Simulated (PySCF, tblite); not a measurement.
**C6H10BN: geometry, infrared bands and NMR shifts**

Aim: predict the infrared bands and NMR shifts of C6H10BN (`C[BH2-][N+]#CCC#CC`).

The runs use tblite 0.8.0 and PySCF 2.14.0, with density-fitted response routines of our own; the level of theory stands in each step. All values are computed, except where a source is named. Atoms count from 0, in the outputs and in this text.

### Step 1. Starting geometry

18 atoms, charge 0, multiplicity 1; geometry from: force field or distance geometry start.

Bonds of the start (Å): C0–B1 1.59, B1–N2 1.51, N2–C3 1.14, C3–C4 1.47, C4–C5 1.46, C5–C6 1.21, C6–C7 1.47, C0–H8 1.11, C0–H9 1.11, C0–H10 1.12, B1–H11 1.19, B1–H12 1.21, C4–H13 1.11, C4–H14 1.10, C7–H15 1.11, C7–H16 1.11, C7–H17 1.11.

### Step 2. Relaxing the molecule with GFN2-xTB

What the job is given:

```
{"job": {"kind": "relax", "xc": "GFN2-xTB", "basis": "xTB"}, "charge": 0, "multiplicity": 1}
C     -2.758600     0.434400    -1.382900
B     -2.704700    -0.952600    -0.610400
N     -1.343700    -1.134700     0.007300
C     -0.304400    -1.256500     0.465100
C      1.022800    -1.431800     1.074000
C      1.846700    -0.266100     0.746400
C      2.534500     0.697000     0.483700
C      3.366500     1.863000     0.173800
H     -1.999500     0.451800    -2.187400
H     -2.581100     1.272900    -0.673300
H     -3.777200     0.560300    -1.833000
H     -2.913800    -1.854400    -1.358300
H     -3.529000    -0.971700     0.270100
H      1.503900    -2.345500     0.654100
H      0.924000    -1.517100     2.169700
H      3.678700     2.353100     1.122100
H      2.773200     2.576900    -0.438100
H      4.253000     1.527200    -0.401100
```

Command:

```sh
OMP_NUM_THREADS=1 python probes_run.py task.json out
```

One launch serves the whole session: the jobs run in the order shown.

The log of the run:

```text
step      E/eV     max force
  0    -598.59105    1.792
  1    -598.58243    4.394
  2    -598.71711    0.728
  3    -598.72985    1.376
  4    -598.75964    0.776
  5    -598.77214    0.320
  6    -598.78251    0.409
  7    -598.79061    0.413
  8    -598.79639    0.219
  9    -598.79918    0.094
 10    -598.80083    0.149
 11    -598.80194    0.123
 12    -598.80270    0.081
 13    -598.80326    0.063
 14    -598.80367    0.083
 15    -598.80397    0.065
 16    -598.80423    0.042
 17    -598.80446    0.046
 18    -598.80464    0.044
 19    -598.80474    0.029
 20    -598.80480    0.026
 21    -598.80485    0.027
 22    -598.80490    0.027
 23    -598.80495    0.024
 24    -598.80499    0.021
 25    -598.80503    0.020
 26    -598.80508    0.024
 27    -598.80513    0.026
 28    -598.80519    0.019
 29    -598.80527    0.022
 30    -598.80537    0.024
 31    -598.80547    0.037
 32    -598.80560    0.035
 33    -598.80576    0.030
 34    -598.80596    0.034
 35    -598.80617    0.039
 36    -598.80636    0.038
 37    -598.80652    0.032
 38    -598.80666    0.028
 39    -598.80681    0.036
 40    -598.80694    0.035
 41    -598.80702    0.020
 42    -598.80706    0.014
 43    -598.80710    0.017
 44    -598.80714    0.028
 45    -598.80721    0.032
 46    -598.80730    0.031
 47    -598.80738    0.026
 48    -598.80744    0.023
 49    -598.80751    0.036
 50    -598.80761    0.040
 51    -598.80771    0.026
 52    -598.80779    0.020
 53    -598.80785    0.020
 54    -598.80794    0.033
 55    -598.80807    0.038
 56    -598.80822    0.030
 57    -598.80833    0.022
 58    -598.80841    0.018
 59    -598.80848    0.024
 60    -598.80859    0.028
 61    -598.80875    0.031
 62    -598.80896    0.037
 63    -598.80920    0.042
 64    -598.80950    0.049
 65    -598.80994    0.068
 66    -598.81052    0.070
 67    -598.81101    0.045
 68    -598.81126    0.018
 69    -598.81133    0.017
 70    -598.81136    0.013
 71    -598.81139    0.009
```

Step by step: (not every step is listed) (the energy doesn't fall at every step)

| step | energy from step 0 (eV) | largest force (eV/Å) |
| --- | --- | --- |
| 0 | 0.0000 | 1.7918 |
| 1 | 0.0086 | 4.3942 |
| 2 | -0.1261 | 0.7281 |
| 3 | -0.1388 | 1.3760 |
| 4 | -0.1686 | 0.7757 |
| 5 | -0.1811 | 0.3201 |
| 6 | -0.1915 | 0.4094 |
| 7 | -0.1996 | 0.4134 |
| 8 | -0.2053 | 0.2192 |
| 13 | -0.2122 | 0.0628 |
| 18 | -0.2136 | 0.0440 |
| 23 | -0.2139 | 0.0241 |
| 28 | -0.2141 | 0.0194 |
| 33 | -0.2147 | 0.0300 |
| 38 | -0.2156 | 0.0282 |
| 43 | -0.2160 | 0.0175 |
| 48 | -0.2164 | 0.0234 |
| 53 | -0.2168 | 0.0197 |
| 58 | -0.2174 | 0.0175 |
| 63 | -0.2182 | 0.0416 |
| 66 | -0.2195 | 0.0699 |
| 67 | -0.2200 | 0.0449 |
| 68 | -0.2202 | 0.0177 |
| 69 | -0.2203 | 0.0171 |
| 70 | -0.2203 | 0.0134 |
| 71 | -0.2203 | 0.0088 |

Distances of close pairs at the start and the end, largest changes first:

| bond | before (Å) | after (Å) | change (Å) |
| --- | --- | --- | --- |
| C0–B1 | 1.589 | 1.638 | +0.050 |
| B1–N2 | 1.506 | 1.468 | -0.038 |
| C0–H10 | 1.121 | 1.086 | -0.034 |
| C3–C4 | 1.471 | 1.441 | -0.030 |
| C0–H9 | 1.113 | 1.088 | -0.024 |
| C7–H15 | 1.112 | 1.090 | -0.023 |
| C7–H16 | 1.112 | 1.089 | -0.022 |
| C6–C7 | 1.466 | 1.445 | -0.021 |

The next job starts from the end point, and lists it.

### Step 3. Infrared spectrum with GFN2-xTB

What the job is given:

```
{"job": {"kind": "ir", "xc": "GFN2-xTB", "basis": "xTB"}, "charge": 0, "multiplicity": 1}
C     -2.497819     0.501640    -1.315191
B     -2.676845    -0.956771    -0.591117
N     -1.379867    -1.232822     0.038564
C     -0.338136    -1.366890     0.506447
C      0.978921    -1.482961     1.078357
C      1.761331    -0.302575     0.730058
C      2.375245     0.681784     0.430947
C      3.136949     1.860245     0.087926
H     -1.707344     0.492115    -2.063397
H     -2.265396     1.287729    -0.599071
H     -3.421658     0.776218    -1.816553
H     -2.858464    -1.846989    -1.365580
H     -3.470180    -0.943797     0.301247
H      1.466786    -2.385859     0.692928
H      0.894250    -1.567259     2.168251
H      3.452701     2.376437     0.994052
H      2.522057     2.534043    -0.507735
H      4.018710     1.582029    -0.488426
```

The log of the run:

```text
mode    cm-1     km/mol
  1      -8.5      3.28
  2      32.1      0.18
  3      34.5      0.90
  4     104.1      0.43
  5     116.1      0.06
  6     186.8      2.17
  7     213.0      7.12
  8     232.3      5.22
  9     298.7      0.11
 10     299.3      0.37
 11     314.2      0.02
 12     375.7      0.84
 13     476.7      1.71
 14     673.2      0.18
 15     685.6     42.74
 16     782.1      3.47
 17     832.4      0.02
 18     870.6     16.25
 19     903.9     15.61
 20     915.6      3.75
 21    1019.6      5.00
 22    1021.2      1.06
 23    1026.0     11.57
 24    1044.6    173.39
 25    1065.5     16.07
 26    1117.9      1.61
 27    1174.9     28.34
 28    1190.2     25.66
 29    1266.9     29.98
 30    1373.1      6.84
 31    1386.4      5.75
 32    1389.2      8.88
 33    1449.3      7.03
 34    1449.4      5.92
 35    1523.9      0.53
 36    1527.1      0.34
 37    2370.5     68.72
 38    2408.7    188.41
 39    2418.3     36.01
 40    2425.8    249.47
 41    2914.1      4.10
 42    2929.6     10.31
 43    3007.9     45.87
 44    3008.1     71.64
 45    3009.6     19.02
 46    3015.1     29.38
 47    3015.5     31.11
 48    3040.3     62.46
```

The strongest bands and the atoms that carry them (share of the mass-weighted mode):

| cm⁻¹ | km/mol | atoms |
| --- | --- | --- |
| 686 | 42.7 | B1 37 %, C4 23 %, H10 14 % |
| 1045 | 173.4 | N2 20 %, C4 17 %, H11 15 %, H12 15 % |
| 2370 | 68.7 | C3 55 %, N2 38 % |
| 2409 | 188.4 | H12 51 %, H11 39 % |
| 2426 | 249.5 | H11 51 %, H12 39 % |
| 3008 | 45.9 | H9 36 %, H8 35 %, H15 12 % |
| 3008 | 71.6 | H15 43 %, H17 28 %, H9 10 % |
| 3040 | 62.5 | H10 91 % |

### Step 4. Shielding tensors: PBE0/pcSseg-1

The job, as its differences from that of step 3:

```diff
@@ -1,2 +1,2 @@
-{"job": {"kind": "ir", "xc": "GFN2-xTB", "basis": "xTB"}, "charge": 0, "multiplicity": 1}
+{"job": {"kind": "nmr", "xc": "PBE0", "basis": "pcSseg-1"}, "charge": 0, "multiplicity": 1}
 C     -2.497819     0.501640    -1.315191
```

Level: GIAO PBE0/pcSseg-1 NMR shielding, non-relativistic, gas phase.

The log of the run:

```text
coarse grid: 14864 points
cycle   1  E = -313.5683275665  dE =  1.106e+00  |g| = 6.463e-01  |ddm| = 4.114e+00
cycle   2  E = -313.2564253729  dE =  3.119e-01  |g| = 1.303e+00  |ddm| = 1.692e+00
cycle   3  E = -313.6805528971  dE = -4.241e-01  |g| = 2.151e-01  |ddm| = 1.109e+00
cycle   4  E = -313.6895099591  dE = -8.957e-03  |g| = 9.711e-02  |ddm| = 2.335e-01
cycle   5  E = -313.6913939889  dE = -1.884e-03  |g| = 3.160e-02  |ddm| = 7.622e-02
cycle   6  E = -313.6916109525  dE = -2.170e-04  |g| = 1.193e-02  |ddm| = 3.057e-02
cycle   7  E = -313.6916442917  dE = -3.334e-05  |g| = 2.564e-03  |ddm| = 9.387e-03
cycle   8  E = -313.6916457431  dE = -1.451e-06  |g| = 3.484e-04  |ddm| = 2.454e-03
final grid: 143168 points
cycle   9  E = -313.7370970950  dE = -4.141e-05  |g| = 7.824e-03  |ddm| = 4.331e-02
cycle  10  E = -313.7370945469  dE =  2.548e-06  |g| = 8.698e-03  |ddm| = 1.500e-02
cycle  11  E = -313.7371119468  dE = -1.740e-05  |g| = 2.458e-03  |ddm| = 7.411e-03
cycle  12  E = -313.7371132827  dE = -1.336e-06  |g| = 3.662e-04  |ddm| = 1.627e-03
cycle  13  E = -313.7371133082  dE = -2.551e-08  |g| = 1.483e-04  |ddm| = 3.542e-04
cycle  14  E = -313.7371133124  dE = -4.139e-09  |g| = 7.409e-05  |ddm| = 1.447e-04
cycle  15  E = -313.7371133137  dE = -1.312e-09  |g| = 1.451e-05  |ddm| = 5.828e-05
cycle  16  E = -313.7371133137  dE = -4.945e-11  |g| = 2.911e-06  |ddm| = 1.523e-05
converged SCF energy = -313.7371133137

GIAO shielding tensors (ppm)
atom      isotropic    diamagn.    paramagn.     s11        s22        s33       span
  0 C      181.859     251.607     -69.748    172.743    183.847    188.987     16.244
  1 B      136.593     190.922     -54.329    122.855    134.934    151.991     29.137
  2 N       25.111     331.984    -306.873   -124.405   -123.838    323.576    447.981
  3 C       73.438     273.469    -200.031    -14.343    -13.163    247.820    262.163
  4 C      175.953     253.802     -77.849    164.217    176.472    187.171     22.955
  5 C      117.041     265.940    -148.900     37.428     37.515    276.178    238.750
  6 C       95.787     266.034    -170.248      7.844     11.245    268.272    260.427
  7 C      182.414     253.808     -71.394    174.592    174.764    197.885     23.293
  8 H       31.747      34.361      -2.614     28.557     29.763     36.920      8.362
  9 H       31.731      34.520      -2.789     28.552     29.720     36.921      8.369
 10 H       31.543      29.976       1.567     27.425     28.150     39.053     11.628
 11 H       29.714      29.926      -0.211     26.048     29.710     33.385      7.337
 12 H       29.694      30.071      -0.377     26.039     29.701     33.342      7.303
 13 H       28.120      27.360       0.760     22.793     26.923     34.642     11.849
 14 H       28.089      27.757       0.331     22.786     26.914     34.566     11.781
 15 H       29.651      26.867       2.784     24.537     27.671     36.745     12.208
 16 H       29.561      32.861      -3.300     24.285     28.345     36.054     11.769
 17 H       29.660      26.516       3.144     24.552     27.656     36.773     12.221
```

It took 68 s on 1 thread of Arm Neoverse N1, shared host; peak memory 0.82 GiB.

The references, computed at this level on geometries of the same kind, shield at (ppm): 1H TMS 31.72, 13C TMS 186.9, 15N NH3 267.7, 11B BF3·OEt2 100.1. Their shielding less the atom's gives the shift. The references are single molecules in the gas phase, so shifts against H2O, NH3, PH3, H3PO4 or CFCl3 are not on the usual liquid scales and can be off by tens of ppm. Atoms listed in one row are averaged.

| atoms | environment | σ (ppm) | δ (ppm) | δ scaled to CDCl3 |
| --- | --- | --- | --- | --- |
| C3 | nitrilium-type carbon | 73.4 | 113.5 | 108.8 |
| C6 | alkyne carbon | 95.8 | 91.1 | 87.0 |
| C5 | alkyne carbon | 117.0 | 69.9 | 66.3 |
| C4 | sp3 CH2 α to a nitrile | 176.0 | 11.0 | 8.8 |
| C0 | methyl carbon bonded to B | 181.9 | 5.1 | 3.0 |
| C7 | propargylic methyl carbon | 182.4 | 4.5 | 2.5 |
| H13, H14 | hydrogen on an sp3 CH2 α to a nitrile | 28.10 | 3.61 | 3.51 |
| H15, H16, H17 | hydrogen on a propargylic methyl carbon | 29.62 | 2.09 | 2.08 |
| H11, H12 | hydrogen on a boron bonded to C, N | 29.70 | 2.01 | – |
| H8, H9, H10 | hydrogen on a methyl carbon bonded to B | 31.67 | 0.04 | 0.15 |
| B1 | boron bonded to C, N, 2 H | 136.6 | -36.5 | – |
| N2 | donor nitrogen of a Lewis adduct | 25.1 | 242.6 | – |

The scaled column applies a straight-line fit of computed shieldings to shifts measured in CDCl3 (root-mean-square error 0.16 ppm for H, 1.9 ppm for C).

Charges from the same density, by scheme (e):

| atoms | Mulliken | IAO | Hirshfeld | ESP fit |
| --- | --- | --- | --- | --- |
| C0 | -0.48 | -0.53 | -0.20 | -0.32 |
| B1 | 0.05 | -0.24 | -0.04 | 0.34 |
| N2 | -0.26 | 0.05 | 0.01 | -0.27 |
| C3 | 0.24 | 0.21 | 0.17 | 0.45 |
| C4 | -0.12 | -0.29 | -0.01 | -0.42 |
| C5 | -0.13 | -0.09 | -0.07 | -0.07 |
| C6 | -0.17 | 0.00 | -0.03 | 0.03 |
| C7 | -0.19 | -0.44 | -0.09 | -0.50 |

Mayer bond orders: C0–B1 0.93, B1–N2 0.74, N2–C3 2.60, C3–C4 1.04, C4–C5 1.10, C5–C6 2.58, C6–C7 1.23.

Orbitals, density, ELF and potential are computed afterwards from the orbital file.

Frontier orbitals at PBE0/pcSseg-1, with the share of their density that lies nearest to each atom:

| orbital | energy (eV) | lies on |
| --- | --- | --- |
| HOMO | -7.34 | H11, H12 about 30 % each; B1 14 %; C3 8 % |
| LUMO | -0.59 | C3 32 %; N2 26 %; C5, C6 about 9 % each |

ELF in a plane through or near 10 of the atoms.

Ten even steps from ' ' (0.00) to '@' (1.00):
```
                                                        
                                                        
                                                        
                                                        
                      --++::                            
                    ..++========++::..                  
            ..--====**++####%%==##**==..                
            ::++##**::@@##%%::--%%++##--::::..          
            ::**%%**##==++==**##++==@@--==++::          
            ::**----%%##==  ==**##%%**##..++::          
        ..--++%%::::##**--      ..::**==::::..          
        --**--..##++==--..      ..++**%%##::            
        --++..::**::            ::++::--##**::          
          ::##@@@@%%..          ::**==**@@@@@@::        
            %%@@@@@@--          ..::--**@@@@@@::        
            ==%%%%==                  ::##%%--          
                                                        
                                                        
                                                        
                                                        
```
The map spans 13.5 Å across and 10.5 Å up, centred on the molecule. Atoms in the plane (x, y in Å): C0 (2.5, -1.4), B1 (2.9, 0.2), N2 (1.6, 0.9), C3 (0.6, 1.4), C4 (-0.7, 2.0), C5 (-1.7, 0.9), C6 (-2.5, 0.0), C7 (-3.5, -1.0), H10 (3.3, -2.0), H16 (-3.0, -2.0).

On the surface of density 0.002 e/bohr³ the electrostatic potential runs from -1.55 to 1.82 V.

### Step 5. What came out

```
                                                              quantity                                  value
                             strongest single infrared mode (GFN2-xTB)                  2426 cm⁻¹, 249 km/mol
                                          zero-point energy (GFN2-xTB)                          88.5 kcal/mol
                                13C shifts against TMS (PBE0/pcSseg-1)  113.5, 91.1, 69.9, 11.0, 5.1, 4.5 ppm
1H shifts against TMS (PBE0/pcSseg-1, means over atoms taken as alike)             3.61, 2.09, 2.01, 0.04 ppm
                           11B shifts against BF3·OEt2 (PBE0/pcSseg-1)                              -36.5 ppm
                                15N shifts against NH3 (PBE0/pcSseg-1)                              242.6 ppm
                                 surface potential, least and greatest                     -1.55 V and 1.82 V
```

The optimisation took 71 steps and gained 0.220 eV; among the close pairs (by a distance rule), C0–B1 changed most, from 1.589 to 1.638 Å. The lowest mode is slightly imaginary (8i cm⁻¹), a soft motion within the noise of the Hessian, so the minimum is not strictly shown. The strongest single mode, at 2426 cm⁻¹, moves mainly H11 and H12. Unscaled tight-binding wavenumbers are off by several per cent, some by more. Its intensities can rank the bands wrongly. At PBE0/pcSseg-1: Shielding is most anisotropic at N2 (span 448 ppm, paramagnetic term -307 ppm). At PBE0/pcSseg-1, counted by nearest atom on the grid, the HOMO lies on H11, H12 about 30 % each; B1 14 %, the LUMO on C3 32 %; N2 26 %.
